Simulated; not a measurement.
# CH5GeNO2: harmonic frequencies at the relaxed geometry from a Python script

At which frequencies does CH5GeNO2 vibrate? Aim: harmonic frequencies at the relaxed geometry, for CH5GeNO2, run from a script. SMILES: [NH2][GeH]([OH])[CH]=O.

Computed with the Python package of the program. Level of theory: B3LYP/def2-SVP.

## 1. Starting point

Bond lengths: N1–Ge2 1.838 Å, Ge2–O3 1.759 Å, Ge2–C4 1.953 Å, C4–O5 1.265 Å, N1–H6 1.051 Å, N1–H7 1.089 Å, Ge2–H8 1.533 Å, O3–H9 1.054 Å, C4–H10 1.019 Å. Angles: N1–Ge2–O3 107.5°, N1–Ge2–C4 112.3°, N1–Ge2–H8 111.6°, O3–Ge2–C4 107.8°, O3–Ge2–H8 108.5°, C4–Ge2–H8 108.9°, Ge2–N1–H6 108.3°, Ge2–N1–H7 104.6°, H6–N1–H7 101.2°, Ge2–O3–H9 105.7°, Ge2–C4–O5 115.2°, Ge2–C4–H10 122.1°, O5–C4–H10 122.6°.

No structure file is read: the coordinates are typed or built in the script.

## 2. Script

Input file freq_ch5geno2.py:

```python
import itertools

import dft as az
from ase import Atoms
from ase.data import atomic_numbers, covalent_radii
from ase.thermochemistry import IdealGasThermo
import numpy as np

config = {
    "basis_set": "def2-SVP",
    "xc": "B3LYP",
}

geometry_ang = [
    ("N", (-1.2677, -0.6702, 0.9336)),
    ("Ge", (0.0226, -0.5669, -0.3716)),
    ("O", (1.4439, -1.4183, 0.2193)),
    ("C", (0.5452, 1.2761, -0.7522)),
    ("O", (-0.3803, 2.0175, -1.1929)),
    ("H", (-0.9603, -0.0825, 1.749)),
    ("H", (-2.0964, -0.0791, 0.5469)),
    ("H", (-0.4363, -1.2326, -1.6738)),
    ("H", (1.7289, -0.9195, 1.1031)),
    ("H", (1.4834, 1.6243, -0.5585)),
]
ch5geno2 = az.Crystal.molecule()
for symbol, xyz in geometry_ang:
    ch5geno2 = ch5geno2.atom(symbol, xyz)

model = (
    ch5geno2.calculation()
    .basis(gaussian=config["basis_set"])
    .functional(config["xc"])
)
symbols = [site.symbol for site in ch5geno2.cartesian_sites]
start = np.array([site.position_ang for site in ch5geno2.cartesian_sites], dtype=float)
summary = model.relax(force_tolerance=0.003).run(threads=1, pin="off").report
end = np.array(summary["positions_ang"])

radius = [covalent_radii[atomic_numbers[s]] for s in symbols]
span = lambda where, i, j: np.linalg.norm(where[i] - where[j])
bonded = [(i, j) for i, j in itertools.combinations(range(len(symbols)), 2) if min(span(start, i, j), span(end, i, j)) < 1.2 * (radius[i] + radius[j])]
print("pair        before    after (A)")
for i, j in bonded:
    print(f"{symbols[i]}{i}-{symbols[j]}{j}".ljust(10), f"{span(start, i, j):8.4f} {span(end, i, j):8.4f}")

minimum = az.Crystal.molecule()
for symbol, place in zip(symbols, end):
    minimum = minimum.atom(symbol, place.tolist())
vibrating = minimum.calculation()
vibrating = vibrating.basis(gaussian=config["basis_set"])
vibrating = vibrating.functional(config["xc"])
vibrating = vibrating.phonons(temperatures=(200, 600, 100))
vib = vibrating.run(threads=1, pin="off").report["vibrations"]
sums = vib["harmonic_sums"]
modes = [m["omega_inv_cm"] for m in sums["modes_at_gamma"] if m["rigid_motion"] == "no"]
for number, w in enumerate(modes, start=1):
    print(f"mode {number:2d} {w:9.1f} 1/cm {w / 8065.544 * 1000:8.2f} meV")
print("imaginary modes:", sum(w < 0 for w in modes), " zero-point energy:", round(sums["zero_point_energy_ev"], 4), "eV")
gas = IdealGasThermo(vib_energies=[w / 8065.544 for w in modes if w > 0], geometry="linear" if len(modes) == 3 * len(symbols) - 5 else "nonlinear",
                     atoms=Atoms(symbols, positions=end), symmetrynumber=1, spin=0.0)
print(f"H(298 K) - E = {gas.get_enthalpy(298.15, verbose=False):.4f} eV")
print(f"S(298 K, 1 bar) = {96485.33 * gas.get_entropy(298.15, 1e5, verbose=False):.1f} J/(mol K) with symmetry number 1")
```

## 3. What the engine is handed

The package turns the script's settings into the engine's input (first run):

```yaml
crystal:
  periodic: [false, false, false]
  atoms:
    - { symbol: "N", position_ang: [-1.2677, -0.6702, 0.9336] }
    - { symbol: Ge, position_ang: [0.0226, -0.5669, -0.3716] }
    - { symbol: O, position_ang: [1.4439, -1.4183, 0.2193] }
    - { symbol: C, position_ang: [0.5452, 1.2761, -0.7522] }
    - { symbol: O, position_ang: [-0.3803, 2.0175, -1.1929] }
    - { symbol: H, position_ang: [-0.9603, -0.0825, 1.749] }
    - { symbol: H, position_ang: [-2.0964, -0.0791, 0.5469] }
    - { symbol: H, position_ang: [-0.4363, -1.2326, -1.6738] }
    - { symbol: H, position_ang: [1.7289, -0.9195, 1.1031] }
    - { symbol: H, position_ang: [1.4834, 1.6243, -0.5585] }
basis:
  gaussian:
    orbitals: def2-SVP
hamiltonian:
  xc: b3lyp
relax:
  f_tol: 0.003
```

## 4. The run

Command:

```
> python freq_ch5geno2.py
```

The program printed:

```text
pair        before    after (A)
N0-Ge1       1.8382   1.8360
N0-H5        1.0511   1.0180
N0-H6        1.0889   1.0181
Ge1-O2       1.7590   1.7894
Ge1-C3       1.9531   2.0121
Ge1-H7       1.5328   1.5446
O2-H8        1.0541   0.9669
C3-O4        1.2651   1.2063
C3-H9        1.0193   1.1267
mode  1      45.5 1/cm     5.64 meV
mode  2     117.4 1/cm    14.55 meV
mode  3     173.6 1/cm    21.53 meV
mode  4     191.9 1/cm    23.80 meV
mode  5     197.8 1/cm    24.53 meV
mode  6     320.3 1/cm    39.72 meV
mode  7     325.5 1/cm    40.36 meV
mode  8     493.0 1/cm    61.13 meV
mode  9     600.9 1/cm    74.50 meV
mode 10     652.5 1/cm    80.90 meV
mode 11     687.8 1/cm    85.27 meV
mode 12     710.9 1/cm    88.15 meV
mode 13     724.0 1/cm    89.77 meV
mode 14     861.4 1/cm   106.80 meV
mode 15     889.4 1/cm   110.27 meV
mode 16     903.8 1/cm   112.05 meV
mode 17    1358.3 1/cm   168.40 meV
mode 18    1543.8 1/cm   191.41 meV
mode 19    1797.6 1/cm   222.87 meV
mode 20    2115.7 1/cm   262.32 meV
mode 21    2822.8 1/cm   349.98 meV
mode 22    3533.7 1/cm   438.12 meV
mode 23    3629.1 1/cm   449.95 meV
mode 24    3834.4 1/cm   475.40 meV
imaginary modes: 0  zero-point energy: 1.7687 eV
H(298 K) - E = 2.0105 eV
S(298 K, 1 bar) = 368.1 J/(mol K) with symmetry number 1
```

Run time: 3.9 min. Hardware: 1 thread of Intel Xeon 6975P-C (Granite Rapids), shared host; peak memory 0.4 GiB.

## 5. Inputs of later runs

The engine's inputs for the other runs:

Run 2, against run 1:

```diff
@@ -4,10 +4,10 @@
-    - { symbol: "N", position_ang: [-1.2677, -0.6702, 0.9336] }
-    - { symbol: Ge, position_ang: [0.0226, -0.5669, -0.3716] }
-    - { symbol: O, position_ang: [1.4439, -1.4183, 0.2193] }
-    - { symbol: C, position_ang: [0.5452, 1.2761, -0.7522] }
-    - { symbol: O, position_ang: [-0.3803, 2.0175, -1.1929] }
-    - { symbol: H, position_ang: [-0.9603, -0.0825, 1.749] }
-    - { symbol: H, position_ang: [-2.0964, -0.0791, 0.5469] }
-    - { symbol: H, position_ang: [-0.4363, -1.2326, -1.6738] }
-    - { symbol: H, position_ang: [1.7289, -0.9195, 1.1031] }
-    - { symbol: H, position_ang: [1.4834, 1.6243, -0.5585] }
+    - { symbol: "N", position_ang: [-1.207249106984571, -0.536740606122606, 1.024455443254644] }
+    - { symbol: Ge, position_ang: [0.07023855304940518, -0.4116560711681062, -0.28834337216732875] }
+    - { symbol: O, position_ang: [1.627770090446054, -0.9893125601784094, 0.3767574546470853] }
+    - { symbol: C, position_ang: [0.5413575866436627, 1.4538761364342419, -0.8768335801114882] }
+    - { symbol: O, position_ang: [-0.27626946829456567, 2.1626397942112883, -1.4101132495748476] }
+    - { symbol: H, position_ang: [-1.187753180134241, 0.17493864787290797, 1.7521593722741586] }
+    - { symbol: H, position_ang: [-2.162481957101583, -0.6527655490888639, 0.6919032297928762] }
+    - { symbol: H, position_ang: [-0.44485730183821953, -1.2641040361959586, -1.468963629679083] }
+    - { symbol: H, position_ang: [1.5325118528278432, -1.8063471176666555, 0.8849341300426551] }
+    - { symbol: H, position_ang: [1.5897329313862143, 1.818271361902162, -0.6830557984786713] }
@@ -19,2 +19,5 @@
-relax:
-  f_tol: 0.003
+phonons:
+  temperatures:
+    t_min: 200.0
+    t_max: 600.0
+    t_step: 100.0
```

Lines on the test bed's own set-up are left out of the output.

## 6. What each run gave

The 2 runs, in the order started:

```csv
run,kind of run,energy from run 2 (eV),SCF cycles in all,CPU time (s)
1,relaxation,0.0000,184,91
2,phonons,0.0000,377,140
```

## 7. Path of the relaxation of run 1

Step by step:

```
step  E - E(step 1) (eV)  largest force component (eV/Å)
   1              0.0000                          6.2817
   2             -0.5387                          1.9568
   3             -0.4341                          3.6768
   4             -0.6590                          1.1488
   5             -0.7160                          0.1742
   6             -0.7309                          0.1087
   7             -0.7315                          0.8935
   8             -0.7819                          0.4473
   9             -0.8104                          0.5021
  10             -0.8230                          0.1578
  11             -0.8097                          0.6840
  12             -0.8291                          0.1050
  13             -0.8292                          0.6564
  14             -0.8105                          0.4169
  15             -0.8382                          0.0582
  16             -0.8376                          0.1505
  17             -0.8389                          0.0398
  18             -0.8388                          0.0819
  19             -0.8390                          0.0199
  20             -0.8391                          0.0106
  21             -0.8391                          0.0080
  22             -0.8391                          0.0035
  23             -0.8391                          0.0017
  24             -0.8391                          0.0266
  25             -0.8392                          0.0028
```

Step 1 is the start. Steps 3, 11, 14, 16, 18, 24 were tried and not accepted.

Before: Bond lengths: N1–Ge2 1.838 Å, Ge2–O3 1.759 Å, Ge2–C4 1.953 Å, C4–O5 1.265 Å, N1–H6 1.051 Å, N1–H7 1.089 Å, Ge2–H8 1.533 Å, O3–H9 1.054 Å, C4–H10 1.019 Å. Angles: N1–Ge2–O3 107.5°, N1–Ge2–C4 112.3°, N1–Ge2–H8 111.6°, O3–Ge2–C4 107.8°, O3–Ge2–H8 108.5°, C4–Ge2–H8 108.9°, Ge2–N1–H6 108.3°, Ge2–N1–H7 104.6°, H6–N1–H7 101.2°, Ge2–O3–H9 105.7°, Ge2–C4–O5 115.2°, Ge2–C4–H10 122.1°, O5–C4–H10 122.6°.

After: Bond lengths: N1–Ge2 1.836 Å, Ge2–O3 1.789 Å, Ge2–C4 2.012 Å, C4–O5 1.206 Å, N1–H6 1.018 Å, N1–H7 1.018 Å, Ge2–H8 1.545 Å, O3–H9 0.967 Å, C4–H10 1.127 Å. Angles: N1–Ge2–O3 108.5°, N1–Ge2–C4 115.8°, N1–Ge2–H8 106.1°, O3–Ge2–C4 101.8°, O3–Ge2–H8 113.3°, C4–Ge2–H8 111.5°, Ge2–N1–H6 116.8°, Ge2–N1–H7 115.3°, H6–N1–H7 109.3°, Ge2–O3–H9 112.5°, Ge2–C4–O5 121.0°, Ge2–C4–H10 117.9°, O5–C4–H10 121.1°.

## 8. Vibrations

Frequencies (cm⁻¹; negative: imaginary): 46, 117, 174, 192, 198, 320, 326, 493, 601, 653, 688, 711, 724, 861, 889, 904, 1358, 1544, 1798, 2116, 2823, 3534, 3629, 3834.

## 9. Summary of results

| quantity | value |
| --- | --- |
| runs compared | 2 |
| moves of the relaxation of run 1 | 18 |
| energy gained in run 1 | 0.839 eV |
| last largest force component of run 1 | 0.0028 eV/Å |
| highest frequency | 3834 cm⁻¹ |
| imaginary modes | 0 |
| zero-point energy | 1.769 eV |

What this shows: Run 1: The relaxation took 18 moves; the largest shift is 0.934 Å, of atom 9 (H). So large a move can change the bonding: the results belong to the relaxed structure. All frequencies are real, so the geometry is a minimum. The values are harmonic; measured fundamentals also hold anharmonic shifts, mostly downward for stretches. The frequencies are harmonic and unscaled, in a modest basis. The result belongs to the one conformer reached from this start, and soft torsions count as harmonic oscillators. b3lyp holds the VWN-RPA fit, as in Gaussian; the form of ORCA and Turbomole is b3lyp5. The entropy takes a symmetry number of 1; a symmetric molecule's is lower by R ln(sigma).
